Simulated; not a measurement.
# HfI3: candidate structures, part 3 of 4

2 trial structures of HfI3 are relaxed, then compared.

DFT PBE, scalar-relativistic, plane waves, PAW. The steps go on from the part before.

## (7) A loose first relaxation (candidate B)

Edit input.yaml of step 6 so:

```diff
@@ -27 +27,6 @@
   eigenvalues: true
+relax:
+  adjacent_minimum: "off"
+  f_tol: 0.04
+  max_steps: 70
+  cell: { stress_tol: 0.4 }
```

Run with:

```
$ dft run input.yaml --threads 1 --pin off --max-ram 2560MiB --backend cpu --events-out ev --progress --plain --runs-dir out
```

Standard output:

```text
Warning: RAYON_NUM_THREADS=1 ignored (pool sized by the plan → 1); use --threads N
[... 9 set-up lines as earlier in the session ...]
Crystal: 8 atoms, lattice volume = 332.211 Å³
Basis set: ecut = 420 eV, 6451 PW (Γ), exchange–correlation on 96×96×96 points (8 copies of the dense FFT grid, shifted against one another)
Bands: 93, of which v1, the nominal top of the filled ones, is band 77 counted from 1 (76 counted from 0)
[... 1 set-up line as earlier in the session ...]
Space group: Pm-3n (ITA 223), of the structure as read, at distance tolerance 6.9e-5 Å
k-points: 10 of 64
[... 8 set-up lines as earlier in the session ...]
SCF iter   1: F=—  HF=-76514.884461 eV  |F-HF|=—  |Δ(HF+E_count)|=         —  Δρ=1.07e-2  dr2=1.39e0  ethr=1.77e-3  ⟨swp⟩=7.1  Hψ=3270  notcnv=0
preconditioner: auto → Kerker (q_TF=auto, 2.400 Å⁻¹)  [metal: Δε(μ)=0.040 eV  Ē_g=10.115 eV  σ=0.100 eV  W_gap=0.22  n_scr=80 (ndim 8)  ℏωp=18.0 eV  f_vac=0.001  D(μ)=11.21/eV (n_scr^D=80)]
SCF iter   2: F=—  HF=-76514.792693 eV  |F-HF|=—  |Δ(HF+E_count)|=   9.18e-2  Δρ=5.43e-3  dr2=3.29e-1  ethr=9.05e-4  ⟨swp⟩=1.8  Hψ=1185  notcnv=0  defer=3
SCF iter   3: F=—  HF=-76514.770215 eV  |F-HF|=—  |Δ(HF+E_count)|=   2.25e-2  Δρ=1.24e-3  dr2=4.56e-3  ethr=2.13e-4  ⟨swp⟩=2.0  Hψ=964  notcnv=0  defer=3
SCF iter   4: F=—  HF=-76514.769836 eV  |F-HF|=—  |Δ(HF+E_count)|=   3.79e-4  Δρ=7.90e-4  dr2=1.88e-3  ethr=2.96e-6  ⟨swp⟩=2.8  Hψ=1726  notcnv=0  defer=3
SCF iter   5: F=—  HF=-76514.770321 eV  |F-HF|=—  |Δ(HF+E_count)|=   4.86e-4  Δρ=3.93e-4  dr2=6.43e-4  ethr=1.22e-6  ⟨swp⟩=2.0  Hψ=1250  notcnv=0  defer=3
SCF iter   6: F=—  HF=-76514.770431 eV  |F-HF|=—  |Δ(HF+E_count)|=   1.10e-4  Δρ=1.17e-4  dr2=6.44e-5  ethr=4.17e-7  ⟨swp⟩=2.0  Hψ=1116  notcnv=0  defer=3
SCF iter   7: F=—  HF=-76514.770687 eV  |F-HF|=—  |Δ(HF+E_count)|=   2.56e-4  Δρ=3.64e-5  dr2=1.14e-5  ethr=4.18e-8  ⟨swp⟩=2.7  Hψ=1882  notcnv=0  defer=3
SCF iter   8: F=—  HF=-76514.770687 eV  |F-HF|=—  |Δ(HF+E_count)|=   4.17e-7  Δρ=8.09e-6  dr2=4.02e-7  ethr=7.42e-9  ⟨swp⟩=2.8  Hψ=1445  notcnv=0  defer=3
SCF iter   9: F=—  HF=-76514.770687 eV  |F-HF|=—  |Δ(HF+E_count)|=   2.33e-7  Δρ=5.59e-6  dr2=2.21e-7  ethr=6.49e-11  ⟨swp⟩=11.2  Hψ=4194  notcnv=0
SCF iter  10: F=-76514.770687 eV  HF=-76514.770687 eV  |F-HF|=4.37e-11  |Δ(HF+E_count)|=   5.01e-8  Δρ=1.15e-6  dr2=5.27e-9  ethr=6.49e-11  ⟨swp⟩=3.0  Hψ=3127  notcnv=0
SCF 1 converged in 10 iterations: F = -76514.770687 eV  dr2 = 5.27e-9
relax step   1: F+E_penalty+E_count = -76514.77068698 eV  Δ(F+E_penalty+E_count) = +0.000e0 eV  max|allowed force component| = 3.027e-18 eV/Å  Δτ_max = 0.0000 Å  P = -5.587 GPa  Ω = 332.211 Å³  (10 SCF iters, dr2 threshold 1.00e-7 eV, accepted)
Crystal: 8 atoms, lattice volume = 285.955 Å³
Basis set: ecut = 420 eV, 5575 PW (Γ), exchange–correlation on 96×96×96 points (8 copies of the dense FFT grid, shifted against one another)
[... 2 set-up lines as earlier in the session ...]
SCF iter   1: F=—  HF=-76517.661967 eV  |F-HF|=—  |Δ(HF+E_count)|=         —  Δρ=3.88e-2  dr2=1.61e1  ethr=3.10e-3  ⟨swp⟩=6.7  Hψ=3965  notcnv=0  defer=7
preconditioner: auto → Kerker (q_TF=auto, 2.461 Å⁻¹)  [metal: Δε(μ)=0.049 eV  Ē_g=10.528 eV  σ=0.100 eV  W_gap=0.26  n_scr=80 (ndim 8)  ℏωp=19.4 eV  f_vac=0.000  D(μ)=13.65/eV (n_scr^D=122)]
SCF iter   2: F=—  HF=-76516.683314 eV  |F-HF|=—  |Δ(HF+E_count)|=   9.79e-1  Δρ=2.14e-2  dr2=5.03e0  ethr=3.10e-3  ⟨swp⟩=2.3  Hψ=1154  notcnv=0  defer=50
SCF iter   3: F=—  HF=-76516.242799 eV  |F-HF|=—  |Δ(HF+E_count)|=   4.41e-1  Δρ=5.23e-3  dr2=2.53e-1  ethr=3.10e-3  ⟨swp⟩=1.9  Hψ=950  notcnv=0  defer=50
SCF iter   4: F=—  HF=-76516.204922 eV  |F-HF|=—  |Δ(HF+E_count)|=   3.79e-2  Δρ=2.71e-3  dr2=3.46e-2  ethr=1.64e-4  ⟨swp⟩=2.1  Hψ=1407  notcnv=0  defer=50
SCF iter   5: F=—  HF=-76516.211966 eV  |F-HF|=—  |Δ(HF+E_count)|=   7.04e-3  Δρ=8.55e-4  dr2=6.89e-3  ethr=2.25e-5  ⟨swp⟩=2.0  Hψ=1491  notcnv=0  defer=50
SCF iter   6: F=—  HF=-76516.211525 eV  |F-HF|=—  |Δ(HF+E_count)|=   4.41e-4  Δρ=2.16e-4  dr2=1.84e-4  ethr=4.47e-6  ⟨swp⟩=1.4  Hψ=887  notcnv=0  defer=50
SCF iter   7: F=—  HF=-76516.211777 eV  |F-HF|=—  |Δ(HF+E_count)|=   2.52e-4  Δρ=6.55e-5  dr2=1.88e-5  ethr=1.20e-7  ⟨swp⟩=2.0  Hψ=1340  notcnv=0  defer=50
SCF iter   8: F=—  HF=-76516.211776 eV  |F-HF|=—  |Δ(HF+E_count)|=   8.34e-7  Δρ=3.01e-5  dr2=3.54e-6  ethr=1.22e-8  ⟨swp⟩=2.0  Hψ=1629  notcnv=0  defer=50
SCF iter   9: F=-76516.211776 eV  HF=-76516.211776 eV  |F-HF|=8.20e-8  |Δ(HF+E_count)|=   8.41e-8  Δρ=7.42e-6  dr2=2.43e-7  ethr=5.19e-10  ⟨swp⟩=13.6  Hψ=4228  notcnv=0
SCF 2 converged in 9 iterations: F = -76516.211776 eV  dr2 = 2.43e-7
relax step   2: F+E_penalty+E_count = -76516.21177596 eV  Δ(F+E_penalty+E_count) = -1.441e0 eV  max|allowed force component| = 7.517e-18 eV/Å  Δτ_max = 0.0000 Å  P = -3.991 GPa  Ω = 285.955 Å³  energy of the carried Pulay correction = +5.355e-3 eV  (9 SCF iters, dr2 threshold 8.00e-7 eV, accepted)
Crystal: 8 atoms, lattice volume = 244.205 Å³
Basis set: ecut = 420 eV, 4801 PW (Γ), exchange–correlation on 96×96×96 points (8 copies of the dense FFT grid, shifted against one another)
SCF iter   1: F=—  HF=-76518.222850 eV  |F-HF|=—  |Δ(HF+E_count)|=         —  Δρ=3.79e-2  dr2=1.27e1  ethr=3.10e-3  ⟨swp⟩=7.7  Hψ=3811  notcnv=0  defer=3
preconditioner: auto → Kerker (q_TF=auto, 2.526 Å⁻¹)  [metal: Δε(μ)=0.046 eV  Ē_g=11.024 eV  σ=0.100 eV  W_gap=0.25  n_scr=80 (ndim 8)  ℏωp=21.0 eV  f_vac=0.000  D(μ)=9.51/eV (n_scr^D=80)]
SCF iter   2: F=—  HF=-76517.299043 eV  |F-HF|=—  |Δ(HF+E_count)|=   9.24e-1  Δρ=2.17e-2  dr2=4.30e0  ethr=3.10e-3  ⟨swp⟩=2.0  Hψ=1153  notcnv=0  defer=50
SCF iter   3: F=—  HF=-76516.825785 eV  |F-HF|=—  |Δ(HF+E_count)|=   4.73e-1  Δρ=5.81e-3  dr2=2.59e-1  ethr=2.79e-3  ⟨swp⟩=2.2  Hψ=991  notcnv=0  defer=50
SCF iter   4: F=—  HF=-76516.765628 eV  |F-HF|=—  |Δ(HF+E_count)|=   6.02e-2  Δρ=3.01e-3  dr2=4.28e-2  ethr=1.68e-4  ⟨swp⟩=2.4  Hψ=1490  notcnv=0  defer=50
SCF iter   5: F=—  HF=-76516.769812 eV  |F-HF|=—  |Δ(HF+E_count)|=   4.18e-3  Δρ=1.03e-3  dr2=7.64e-3  ethr=2.78e-5  ⟨swp⟩=2.0  Hψ=1498  notcnv=0  defer=50
SCF iter   6: F=—  HF=-76516.768796 eV  |F-HF|=—  |Δ(HF+E_count)|=   1.02e-3  Δρ=2.41e-4  dr2=2.45e-4  ethr=4.96e-6  ⟨swp⟩=1.8  Hψ=898  notcnv=0  defer=50
SCF iter   7: F=—  HF=-76516.768954 eV  |F-HF|=—  |Δ(HF+E_count)|=   1.58e-4  Δρ=6.36e-5  dr2=9.98e-6  ethr=1.59e-7  ⟨swp⟩=2.0  Hψ=1341  notcnv=0  defer=50
SCF iter   8: F=—  HF=-76516.768954 eV  |F-HF|=—  |Δ(HF+E_count)|=   4.17e-7  Δρ=2.66e-5  dr2=2.43e-6  ethr=6.48e-9  ⟨swp⟩=2.0  Hψ=1644  notcnv=0  defer=50
SCF iter   9: F=-76516.768954 eV  HF=-76516.768954 eV  |F-HF|=9.35e-8  |Δ(HF+E_count)|=   1.74e-7  Δρ=8.25e-6  dr2=2.08e-7  ethr=5.19e-10  ⟨swp⟩=13.7  Hψ=4460  notcnv=0
SCF 3 converged in 9 iterations: F = -76516.768954 eV  dr2 = 2.08e-7
relax step   3: F+E_penalty+E_count = -76516.76895361 eV  Δ(F+E_penalty+E_count) = -5.572e-1 eV  max|allowed force component| = 1.520e-17 eV/Å  Δτ_max = 0.0000 Å  P = +0.469 GPa  Ω = 244.205 Å³  energy of the carried Pulay correction = +1.093e-2 eV  (9 SCF iters, dr2 threshold 8.00e-7 eV, accepted)
Crystal: 8 atoms, lattice volume = 248.011 Å³
Basis set: ecut = 420 eV, 4945 PW (Γ), exchange–correlation on 96×96×96 points (8 copies of the dense FFT grid, shifted against one another)
iter 1 solved again at ethr=8.15e-5 eV; its pass at ethr=3.10e-3 eV (dr2=1.26e-1 eV) is discarded
SCF iter   1: F=—  HF=-76516.788717 eV  |F-HF|=—  |Δ(HF+E_count)|=         —  Δρ=3.69e-3  dr2=1.25e-1  ethr=8.15e-5  ⟨swp⟩=1.6  Hψ=4140  notcnv=0
preconditioner: auto → Resta (q_TF=auto, 2.520 Å⁻¹)  ε∞=4.6  [insulator: Δε(μ)=0.106 eV  Ē_g=10.913 eV  σ=0.100 eV  W_gap=0.53  n_scr=80 (ndim 8)  ℏωp=20.8 eV  f_vac=0.000  D(μ)=9.39/eV (n_scr^D=80)  ε∞_Penn≈4.6]
SCF iter   2: F=—  HF=-76516.776267 eV  |F-HF|=—  |Δ(HF+E_count)|=   1.25e-2  Δρ=1.86e-3  dr2=3.18e-2  ethr=8.12e-5  ⟨swp⟩=1.1  Hψ=931  notcnv=0
SCF iter   3: F=—  HF=-76516.772189 eV  |F-HF|=—  |Δ(HF+E_count)|=   4.08e-3  Δρ=3.09e-4  dr2=3.81e-4  ethr=2.06e-5  ⟨swp⟩=1.9  Hψ=954  notcnv=0
SCF iter   4: F=—  HF=-76516.772249 eV  |F-HF|=—  |Δ(HF+E_count)|=   6.00e-5  Δρ=2.05e-4  dr2=6.63e-5  ethr=2.48e-7  ⟨swp⟩=3.0  Hψ=1805  notcnv=0
SCF iter   5: F=—  HF=-76516.772262 eV  |F-HF|=—  |Δ(HF+E_count)|=   1.26e-5  Δρ=5.57e-5  dr2=8.48e-6  ethr=4.30e-8  ⟨swp⟩=2.0  Hψ=1370  notcnv=0
SCF iter   6: F=-76516.772264 eV  HF=-76516.772264 eV  |F-HF|=1.01e-7  |Δ(HF+E_count)|=   1.83e-6  Δρ=1.29e-5  dr2=5.24e-7  ethr=3.57e-10  ⟨swp⟩=7.5  Hψ=4621  notcnv=0
SCF 4 converged in 6 iterations: F = -76516.772264 eV  dr2 = 5.24e-7
relax step   4: F+E_penalty+E_count = -76516.77226355 eV  Δ(F+E_penalty+E_count) = -3.310e-3 eV  max|allowed force component| = 1.511e-17 eV/Å  Δτ_max = 0.0000 Å  P = -0.136 GPa  Ω = 248.011 Å³  energy of the carried Pulay correction = +1.039e-2 eV  (6 SCF iters, dr2 threshold 5.50e-7 eV, accepted)
Basis set: ecut = 420 eV, 4945 PW (Γ), exchange–correlation on 90×90×90 points (8 copies of the dense FFT grid, shifted against one another)
[... 1 set-up line as earlier in the session ...]
iter 1 solved again at ethr=1.27e-7 eV; its pass at ethr=3.10e-3 eV (dr2=1.96e-4 eV) is discarded
SCF iter   1: F=—  HF=-76516.765078 eV  |F-HF|=—  |Δ(HF+E_count)|=         —  Δρ=1.87e-4  dr2=1.18e-5  ethr=1.27e-7  ⟨swp⟩=4.0  Hψ=5967  notcnv=0
preconditioner: auto → Kerker (q_TF=auto, 2.520 Å⁻¹)  [metal: Δε(μ)=0.077 eV  Ē_g=10.914 eV  σ=0.100 eV  W_gap=0.41  n_scr=80 (ndim 8)  ℏωp=20.8 eV  f_vac=0.000  D(μ)=9.93/eV (n_scr^D=80)]
SCF iter   2: F=—  HF=-76516.765010 eV  |F-HF|=—  |Δ(HF+E_count)|=   6.87e-5  Δρ=1.11e-4  dr2=1.08e-5  ethr=7.64e-9  ⟨swp⟩=3.0  Hψ=1781  notcnv=0
SCF iter   3: F=—  HF=-76516.765013 eV  |F-HF|=—  |Δ(HF+E_count)|=   3.22e-6  Δρ=5.81e-5  dr2=2.31e-6  ethr=7.03e-9  ⟨swp⟩=2.0  Hψ=1285  notcnv=0
SCF iter   4: F=—  HF=-76516.765015 eV  |F-HF|=—  |Δ(HF+E_count)|=   1.78e-6  Δρ=2.53e-5  dr2=4.89e-7  ethr=1.50e-9  ⟨swp⟩=2.0  Hψ=1315  notcnv=0
SCF iter   5: F=—  HF=-76516.765015 eV  |F-HF|=—  |Δ(HF+E_count)|=   3.28e-7  Δρ=5.53e-6  dr2=3.30e-8  ethr=3.18e-10  ⟨swp⟩=2.0  Hψ=1383  notcnv=0
SCF iter   6: F=-76516.765015 eV  HF=-76516.765015 eV  |F-HF|=6.11e-10  |Δ(HF+E_count)|=   1.75e-8  Δρ=1.08e-6  dr2=2.67e-9  ethr=3.32e-12  ⟨swp⟩=6.7  Hψ=4268  notcnv=0
SCF 5 converged in 6 iterations: F = -76516.765015 eV  dr2 = 2.67e-9
relax step   5: F+E_penalty+E_count = -76516.76501515 eV  Δ(F+E_penalty+E_count) = +7.248e-3 eV  max|allowed force component| = 1.554e-17 eV/Å  Δτ_max = 0.0000 Å  P = -0.154 GPa  Ω = 248.011 Å³  stress off target by 1.54e-1 GPa  SCF on the basis re-selected at this cell (its energy is not comparable with the rows above)  (6 SCF iters)
basis re-selected at this cell: Δ(F+E_penalty+E_count) = +7.248e-3 eV, ΔP = -0.018 GPa vs the last step (what re-selecting the basis moved, of the pressure what is left beyond the Pulay correction that the steps carried, after the strain that the cell walked since its last selection, with what the two solves' SCF thresholds leave and, on support functions, any second-order correction that the steps lacked; it is no measure of the basis error at this ecutwfc). The dense FFT grid was sized anew with the basis: this SCF ran on 45×45×45 points, the steps before it on 48×48×48, so part of this shift can come from that change (see relax.cell in the input reference). This SCF's stress stands 1.54e-1 GPa from its target on what of the cell is left free (relax.cell.stress_tol is 4.00e-1 GPa) and its largest allowed force component is 1.55e-17 eV/Å (relax.f_tol is 4.00e-2 eV/Å): within both
SCF converged after 6 iterations
Free energy (F): -76516.765015 eV
Harris-Foulkes:  -76516.765015 eV  (|F-HF|=6.11e-10)
Internal energy: -76516.715366 eV  (E = F + TS)
E sigma→0 (E₀):  -76516.740191 eV
Entropy (-TS):   -0.049649 eV (-6.206 meV/atom)
Fermi energy:    11.910127 eV
--- Per-component energies (eV) ---
  E_band       = -2315.674194
  E_kinetic    = 1967.488667
  E_local      = -22389.827421  (includes V_loc(G=0)·N_el)
  E_nonlocal   = -3041.828428
  E_hartree    = 11036.643179
  E_xc         = -1363.568027
  E_vxc        = -1297.442425  (∫ρ·V_xc dr)
  E_paw        = -42738.688078  (= ΣΔE_a)
  E_vpaw       = 372.643035  (= ΣTr[D̂ρ^β])
  E_aug_tail   = -0.000143  (compensation charges beyond the density's cutoff)
  E_ewald      = -19986.935115
  E_smearing   = -0.049649  (= −TS)
  E_closure    = -0.000000  (closes the sum)
  Σ components = -76516.765015   (vs F -76516.765015, Δ=0.00e0)
--- Forces (eV/Å), atoms counted from 1 ---
  atom   1  Hf    -0.00000000     0.00000000    -0.00000000
  atom   2  Hf     0.00000000    -0.00000000    -0.00000000
  atom   3  I     -0.00000000    -0.00000000    -0.00000000
  atom   4  I      0.00000000     0.00000000     0.00000000
  atom   5  I     -0.00000000     0.00000000     0.00000000
  atom   6  I      0.00000000    -0.00000000     0.00000000
  atom   7  I      0.00000000    -0.00000000     0.00000000
  atom   8  I     -0.00000000     0.00000000     0.00000000
  max |Σ_I F_I| component: 3.47e-18 eV/Å
--- Stress (GPa, compression-positive) ---
       -0.154091       0.000000      -0.000000
        0.000000      -0.154091       0.000000
       -0.000000       0.000000      -0.154091
  P = ⅓ Tr σ = -0.1541 GPa (-1.541 kbar)
--- Band table (eV; the first three rows and the last of 10) ---
  k-point 0: bands = ["-52.8183", "-52.8183", "-34.3661", "-34.3656", "-34.3656", "-34.3436", "-34.3436", "-34.3436", "-34.3417", "-34.3417", "-34.3417", "-34.3336", "-34.3336", "-34.3336", "-34.3333", "-34.3333", "-34.3333", "-34.3287", "-34.3287", "-34.3287", "-34.3155", "-34.3142", "-34.3142", "-34.3142", "-34.3126", "-34.3126", "-34.3122", "-34.3122", "-34.3114", "-34.3112", "-34.3112", "-34.3112", "-21.3303", "-21.3303", "-21.3303", "-21.3296", "-21.3296", "-21.3296", "-3.3741", "-2.8053", "-2.8053", "-2.8053", "-2.8044", "-2.8044", "-2.8044", "-2.7946", "-2.7946", "-2.7946", "-2.7928", "-2.7928", "-2.7928", "-2.7779", "-2.7775", "-2.3316", "-2.3316", "-1.0496", "-1.0496", "-1.0496", "5.3009", "5.3009", "5.5938", "6.1370", "6.1370", "6.1370", "7.6453", "7.6453", "7.6453", "8.6598", "8.6598", "8.6598", "9.0189", "9.0189", "9.0189", "10.8124", "11.4266", "12.0743", "12.0743", "12.2856", "12.2856", "12.2856", "12.5945", "12.5945", "12.9231", "12.9231", "12.9231", "13.3182", "13.3182", "13.3182", "14.8231", "14.8231", "14.8231", "15.9317", "15.9317"]
  k-point 1: bands = ["-52.8183", "-52.8183", "-34.3659", "-34.3656", "-34.3603", "-34.3433", "-34.3431", "-34.3431", "-34.3420", "-34.3409", "-34.3409", "-34.3348", "-34.3348", "-34.3341", "-34.3336", "-34.3334", "-34.3334", "-34.3334", "-34.3287", "-34.3287", "-34.3152", "-34.3143", "-34.3143", "-34.3143", "-34.3126", "-34.3126", "-34.3121", "-34.3121", "-34.3115", "-34.3113", "-34.3111", "-34.3111", "-21.3303", "-21.3302", "-21.3302", "-21.3298", "-21.3297", "-21.3297", "-3.2295", "-2.8059", "-2.8051", "-2.8051", "-2.8050", "-2.8044", "-2.8044", "-2.7946", "-2.7942", "-2.7942", "-2.7937", "-2.7929", "-2.7929", "-2.7778", "-2.7775", "-2.4852", "-2.1956", "-1.3234", "-1.0510", "-1.0510", "5.1970", "5.3167", "6.0317", "6.0317", "6.2051", "6.7022", "7.6778", "7.6778", "7.8039", "7.8738", "8.7582", "8.8949", "8.8949", "9.1182", "9.1182", "10.4085", "11.2843", "11.7926", "12.0223", "12.0223", "12.0851", "12.5065", "12.5094", "12.6840", "12.6840", "12.7860", "12.9779", "13.0046", "13.0046", "13.2573", "14.8239", "15.4858", "15.4858", "15.9393", "16.3766"]
  k-point 2: bands = ["-52.8183", "-52.8183", "-34.3657", "-34.3657", "-34.3472", "-34.3472", "-34.3428", "-34.3428", "-34.3426", "-34.3426", "-34.3381", "-34.3381", "-34.3378", "-34.3378", "-34.3335", "-34.3335", "-34.3334", "-34.3334", "-34.3287", "-34.3287", "-34.3147", "-34.3147", "-34.3143", "-34.3143", "-34.3127", "-34.3127", "-34.3120", "-34.3120", "-34.3114", "-34.3114", "-34.3111", "-34.3111", "-21.3301", "-21.3301", "-21.3299", "-21.3299", "-21.3299", "-21.3299", "-2.8661", "-2.8661", "-2.8048", "-2.8048", "-2.8044", "-2.8044", "-2.8031", "-2.8031", "-2.7944", "-2.7944", "-2.7937", "-2.7937", "-2.7930", "-2.7930", "-2.7777", "-2.7777", "-1.8208", "-1.8208", "-1.0524", "-1.0524", "5.2230", "5.2230", "5.9400", "5.9400", "7.2111", "7.2111", "7.7328", "7.7328", "8.1103", "8.1103", "8.2335", "8.2335", "8.8020", "8.8020", "9.6346", "9.6346", "11.5693", "11.5693", "11.7312", "11.7312", "12.2203", "12.2203", "12.5287", "12.5287", "12.6102", "12.6102", "12.7935", "12.7935", "13.1146", "13.1146", "15.7690", "15.7690", "16.2505", "16.2505", "16.7602"]
  k-point 9: bands = ["-52.8183", "-52.8183", "-34.3472", "-34.3472", "-34.3472", "-34.3472", "-34.3472", "-34.3472", "-34.3384", "-34.3384", "-34.3384", "-34.3384", "-34.3380", "-34.3380", "-34.3380", "-34.3380", "-34.3380", "-34.3380", "-34.3374", "-34.3374", "-34.3140", "-34.3140", "-34.3140", "-34.3140", "-34.3140", "-34.3140", "-34.3114", "-34.3114", "-34.3114", "-34.3114", "-34.3114", "-34.3114", "-21.3301", "-21.3301", "-21.3301", "-21.3301", "-21.3301", "-21.3301", "-2.8055", "-2.8055", "-2.8055", "-2.8055", "-2.8055", "-2.8055", "-2.7933", "-2.7933", "-2.7933", "-2.7933", "-2.7933", "-2.7933", "-2.7777", "-2.7777", "-2.0157", "-2.0157", "-2.0157", "-2.0157", "-2.0157", "-2.0157", "5.3546", "5.3546", "7.6044", "7.6044", "7.6044", "7.6044", "7.6044", "7.6044", "8.5048", "8.5048", "8.5048", "8.5048", "8.7715", "8.7715", "8.7715", "8.7715", "8.7715", "8.7715", "12.2454", "12.2454", "12.2454", "12.2454", "12.2454", "12.2454", "13.0817", "13.0817", "13.0817", "13.0817", "13.5815", "13.5815", "15.3589", "15.3589", "15.3589", "15.3589", "15.3589"]
--- Relaxed structure (4 steps of the walk, 4 accepted, 1 SCFs on fresh bases) ---
  F+E_penalty+E_count = -76516.76501515 eV   max|allowed force component| = 1.554e-17 eV/Å   (the final SCF, on the basis selected at the relaxed cell)
  cell:  # Å, volume = 248.0106 Å³
    - [6.282850635137501, 1.6691392851356046e-33, 3.851859888774472e-33]
    - [3.723464559148656e-33, 6.282850635137501, -1.0271626370065257e-33]
    - [3.081487911019577e-33, -1.0271626370065257e-33, 6.282850635137501]
  atoms:
    - { symbol: Hf, position: [-9.238544842738621e-35, -4.292492616526213e-35, 1.794120701382318e-35] }
    - { symbol: Hf, position: [0.49999999999999994, 0.49999999999999994, 0.49999999999999994] }
    - { symbol: I, position: [8.793001851204625e-34, 0.49999999999999994, 0.24999999999999997] }
    - { symbol: I, position: [7.263563739673059e-34, 0.49999999999999994, 0.7499999999999999] }
    - { symbol: I, position: [0.24999999999999997, -5.5679295833514825e-34, 0.49999999999999994] }
    - { symbol: I, position: [0.75, -3.771093260322275e-35, 0.49999999999999994] }
    - { symbol: I, position: [0.49999999999999994, 0.7499999999999999, 1.5750605551993827e-36] }
    - { symbol: I, position: [0.49999999999999994, 0.24999999999999997, 1.4302274006983261e-36] }
```

It took 96 s on 1 thread of Intel Xeon Platinum 8259CL at 2.50GHz (Skylake/Cascade Lake), shared host; peak memory 0.75 GiB.

The steps of the relaxation:

```
step  energy from step 1 (eV/cell)  largest force component (eV/Å)  pressure (GPa)  volume (Å³)
   1                        0.0000                          0.0000           -5.59       332.21
   2                       -1.4411                          0.0000           -3.99       285.96
   3                       -1.9983                          0.0000            0.47       244.21
   4                       -2.0016                          0.0000           -0.14       248.01
   5                       -1.9943                          0.0000           -0.15       248.01
```

Step 1 is the start. Step 5 repeats the geometry before it on a plane-wave basis chosen anew for that cell, so its energy need not be comparable with the rows above.

|  | before | after | change |
| --- | --- | --- | --- |
| a (Å) | 6.926 | 6.283 | -9.3 % |
| b (Å) | 6.926 | 6.283 | -9.3 % |
| c (Å) | 6.926 | 6.283 | -9.3 % |
| volume (Å³/atom) | 41.53 | 31.00 | -25.3 % |
| shortest distance (Å) | 3.463 | 3.141 | -9.3 % |
| space group (0.01 Å) | Pm-3n | Pm-3n | same |

Forces and stress were held to the start's 48 operations: a distortion of lower symmetry was not tested.

(Continued in part 4 of 4.)
